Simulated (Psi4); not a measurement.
**AuF (SMILES [F][Au]) at MP2.5/def2-TZVP (density fitting, core potential, density fitting for correlation)**

Aim: the energy change on altering one bond length of AuF at MP2.5/def2-TZVP (density fitting, core potential, density fitting for correlation), from 2 runs. Input form: a QCSchema input.

Program for the calculation: Psi4 1.11.

3 further runs of the same task are left out: 3 set aside as unsound or not needed.

## Step 1: Starting point

AuF: 2 atoms, total charge 0, spin state singlet. SMILES: `[F][Au]`. Geometry: relaxed at PBE0-D4/def2-TZVP.

Bond lengths: F1–Au2 1.939 Å.

## Step 2: A single-point energy at MP2.5/def2-TZVP (density fitting, core potential, density fitting for correlation)

Input file job.json:

```json
{
  "schema_name": "qcschema_input",
  "schema_version": 1,
  "molecule": {
    "schema_name": "qcschema_molecule",
    "schema_version": 2,
    "symbols": ["F", "Au"],
    "geometry": [1.58680303, -0.61812942, 0.78480326, -1.53124508, 0.50455688, -0.77724436],
    "molecular_charge": 0,
    "molecular_multiplicity": 1,
    "fix_com": true,
    "fix_orientation": true
  },
  "driver": "energy",
  "model": {
    "method": "mp2.5",
    "basis": "def2-TZVP"
  },
  "keywords": {
    "num_frozen_docc": 1,
    "mp_type": "df"
  }
}
```

Command:

```
$ psi4 --qcschema job.json -n 1 --memory 1600MB
```

stdout:

```text
[...]
    !!!  WARNING: ECP capability is in beta. Please check occupations closely.  !!!
[...]
  Running in c1 symmetry.
[...]
  Nuclear repulsion =   46.674225269671112
[...]
  Multiplicity = 1
[...]
  Nalpha       = 14
  Nbeta        = 14
[...]
    Number of basis functions: 71
[...]
   @DF-RHF iter   1:  -234.11523913737477   -6.16256e-01   7.34270e-03 ADIIS/DIIS
[...]
   @DF-RHF iter  13:  -234.23693173636227   -3.83693e-12   9.15555e-09 DIIS
[...]
    Orbital Energies [Eh]
    ---------------------
    Doubly Occupied:
       1A    -26.173033     2A     -4.741305     3A     -2.785662
       4A     -2.776268     5A     -2.776268     6A     -1.433472
       7A     -0.593041     8A     -0.571343     9A     -0.571343
      10A     -0.498350    11A     -0.498350    12A     -0.464883
      13A     -0.464883    14A     -0.417831
[...]
  @DF-RHF Final Energy:  -234.23693173636227
   => Energetics <=
    Nuclear Repulsion Energy =             46.6742252696711120
    One-Electron Energy =                -472.2902498522352062
    Two-Electron Energy =                 191.3790928462018144
    Total Energy =                       -234.2369317363622656
[...]
 Multipole Moments:
 ------------------------------------------------------------------------------------
     Multipole            Electronic (a.u.)      Nuclear  (a.u.)        Total (a.u.)
 ------------------------------------------------------------------------------------
 L = 1.  Multiply by 2.5417464519 to convert [e a0] to [Debye]
 Dipole X            :         12.8666057          -14.8124292           -1.9458235
 Dipole Y            :         -3.3228011            4.0234159            0.7006148
 Dipole Z            :          6.7296141           -7.7044135           -0.9747994
 Magnitude           :                                                    2.2863342
[...]
	DF-MP2 Total Energy (a.u.)         :  -234.89959918851139
[...]
	DF-MP3 Total Energy (a.u.)         :  -234.85506198638728
[...]
```

The result, in JSON:

```text
{
 "driver": "energy",
 "model": {
  "method": "mp2.5",
  "basis": "def2-TZVP"
 },
 "success": true,
 "return_result": -234.87733058744934,
 "properties": {
  "calcinfo_nbasis": 71,
  "calcinfo_nmo": 71,
  "calcinfo_nalpha": 14,
  "calcinfo_nbeta": 14,
  "calcinfo_natom": 2,
  "nuclear_repulsion_energy": 46.67422526967111,
  "return_energy": -234.87733058744934,
  "scf_one_electron_energy": -472.2902498522352,
  "scf_two_electron_energy": 191.37909284620181,
  "scf_dipole_moment": [-1.9458235155093586, 0.7006148067111342, -0.974799353206949],
  "scf_total_energy": -234.23693173636227,
  "scf_iterations": 13,
  "mp2_singles_energy": 0.0,
  "mp2_doubles_energy": -0.6626674521491225,
  "mp2_correlation_energy": -0.6626674521491225,
  "mp2_total_energy": -234.8995991885114
 }
}
```

It took 1.9 s on 1 thread of Intel Xeon 6975P-C (Granite Rapids), shared host; peak memory 0.23 GiB.

## Step 3: The distorted shape

Input file auf.json:

```json
{
 "schema_name": "qcschema_input",
 "schema_version": 1,
 "molecule": {
  "schema_name": "qcschema_molecule",
  "schema_version": 2,
  "symbols": ["F", "Au"],
  "geometry": [2.83395802, -1.06718125, 1.40959018, -1.53124508, 0.50455688, -0.77724436],
  "molecular_charge": 0,
  "molecular_multiplicity": 1,
  "fix_com": true,
  "fix_orientation": true
 },
 "driver": "energy",
 "model": {
  "method": "mp2.5",
  "basis": "def2-TZVP"
 },
 "keywords": {
  "num_frozen_docc": 1,
  "mp_type": "df"
 }
}
```

Command:

```
$ psi4 --qcschema auf.json -n 1 --memory 1600MB
```

stdout:

```text
[...]
    !!!  WARNING: ECP capability is in beta. Please check occupations closely.  !!!
[...]
  Running in c1 symmetry.
[...]
  Nuclear repulsion =   33.339222011014186
[...]
  Multiplicity = 1
[...]
  Nalpha       = 14
  Nbeta        = 14
[...]
    Number of basis functions: 71
[...]
   @DF-RHF iter   1:  -234.05632173675187   -7.92588e-01   7.53971e-03 DIIS/ADIIS
[...]
   @DF-RHF iter  13:  -234.17518952722727   -3.72324e-12   6.68886e-09 DIIS
[...]
    Orbital Energies [Eh]
    ---------------------
    Doubly Occupied:
       1A    -26.071755     2A     -4.782706     3A     -2.825236
       4A     -2.825236     5A     -2.824349     6A     -1.310354
       7A     -0.551266     8A     -0.551266     9A     -0.549722
      10A     -0.549722    11A     -0.549244    12A     -0.420698
      13A     -0.420698    14A     -0.393627
[...]
  @DF-RHF Final Energy:  -234.17518952722727
   => Energetics <=
    Nuclear Repulsion Energy =             33.3392220110141864
    One-Electron Energy =                -445.7770648043548931
    Two-Electron Energy =                 178.2626532661134036
    Total Energy =                       -234.1751895272272748
[...]
 Multipole Moments:
 ------------------------------------------------------------------------------------
     Multipole            Electronic (a.u.)      Nuclear  (a.u.)        Total (a.u.)
 ------------------------------------------------------------------------------------
 L = 1.  Multiply by 2.5417464519 to convert [e a0] to [Debye]
 Dipole X            :          0.1920796           -3.5880343           -3.3959547
 Dipole Y            :          1.2408001           -0.0180505            1.2227496
 Dipole Z            :          0.3800614           -2.0813312           -1.7012698
 Magnitude           :                                                    3.9902311
[...]
	DF-MP2 Total Energy (a.u.)         :  -234.81920129972391
[...]
	DF-MP3 Total Energy (a.u.)         :  -234.77754662408077
[...]
```

The result, in JSON:

```text
{
 "driver": "energy",
 "model": {
  "method": "mp2.5",
  "basis": "def2-TZVP"
 },
 "success": true,
 "return_result": -234.79837396190234,
 "properties": {
  "calcinfo_nbasis": 71,
  "calcinfo_nmo": 71,
  "calcinfo_nalpha": 14,
  "calcinfo_nbeta": 14,
  "calcinfo_natom": 2,
  "nuclear_repulsion_energy": 33.339222011014186,
  "return_energy": -234.79837396190234,
  "scf_one_electron_energy": -445.7770648043549,
  "scf_two_electron_energy": 178.2626532661134,
  "scf_dipole_moment": [-3.3959547181481113, 1.222749579194644, -1.7012698185822301],
  "scf_total_energy": -234.17518952722727,
  "scf_iterations": 13,
  "mp2_singles_energy": 0.0,
  "mp2_doubles_energy": -0.6440117724966399,
  "mp2_correlation_energy": -0.6440117724966399,
  "mp2_total_energy": -234.81920129972391
 }
}
```

Run time: 2.1 s. Hardware: 1 thread of Intel Xeon 6975P-C (Granite Rapids), shared host; peak memory 0.23 GiB.

## Step 4: Outcome

At MP2.5/def2-TZVP (density fitting, core potential, density fitting for correlation), 1 core orbital frozen:

| quantity | value |
| --- | --- |
| first shape: total energy | -234.87733 Eh |
| first shape: HOMO energy (Hartree–Fock orbitals) | -11.37 eV |
| first shape: LUMO energy (Hartree–Fock orbitals) | -0.67 eV |
| first shape: HOMO–LUMO gap (Hartree–Fock orbitals) | 10.70 eV |
| first shape: correlation energy (1 core orbital frozen) | -640.4 mEh |
| distorted shape: total energy | -234.79837 Eh |
| distorted shape: HOMO energy (Hartree–Fock orbitals) | -10.71 eV |
| distorted shape: LUMO energy (Hartree–Fock orbitals) | -2.14 eV |
| distorted shape: HOMO–LUMO gap (Hartree–Fock orbitals) | 8.58 eV |
| distorted shape: correlation energy (1 core orbital frozen) | -623.2 mEh |
| energy change with the F1–Au2 bond stretched from 1.939 to 2.714 Å | 2.149 eV |

What this shows: With the F1–Au2 bond stretched from 1.939 to 2.714 Å the energy rises by 2.15 eV (207 kJ/mol). The first shape isn't relaxed at this level, so the change isn't measured from a minimum.
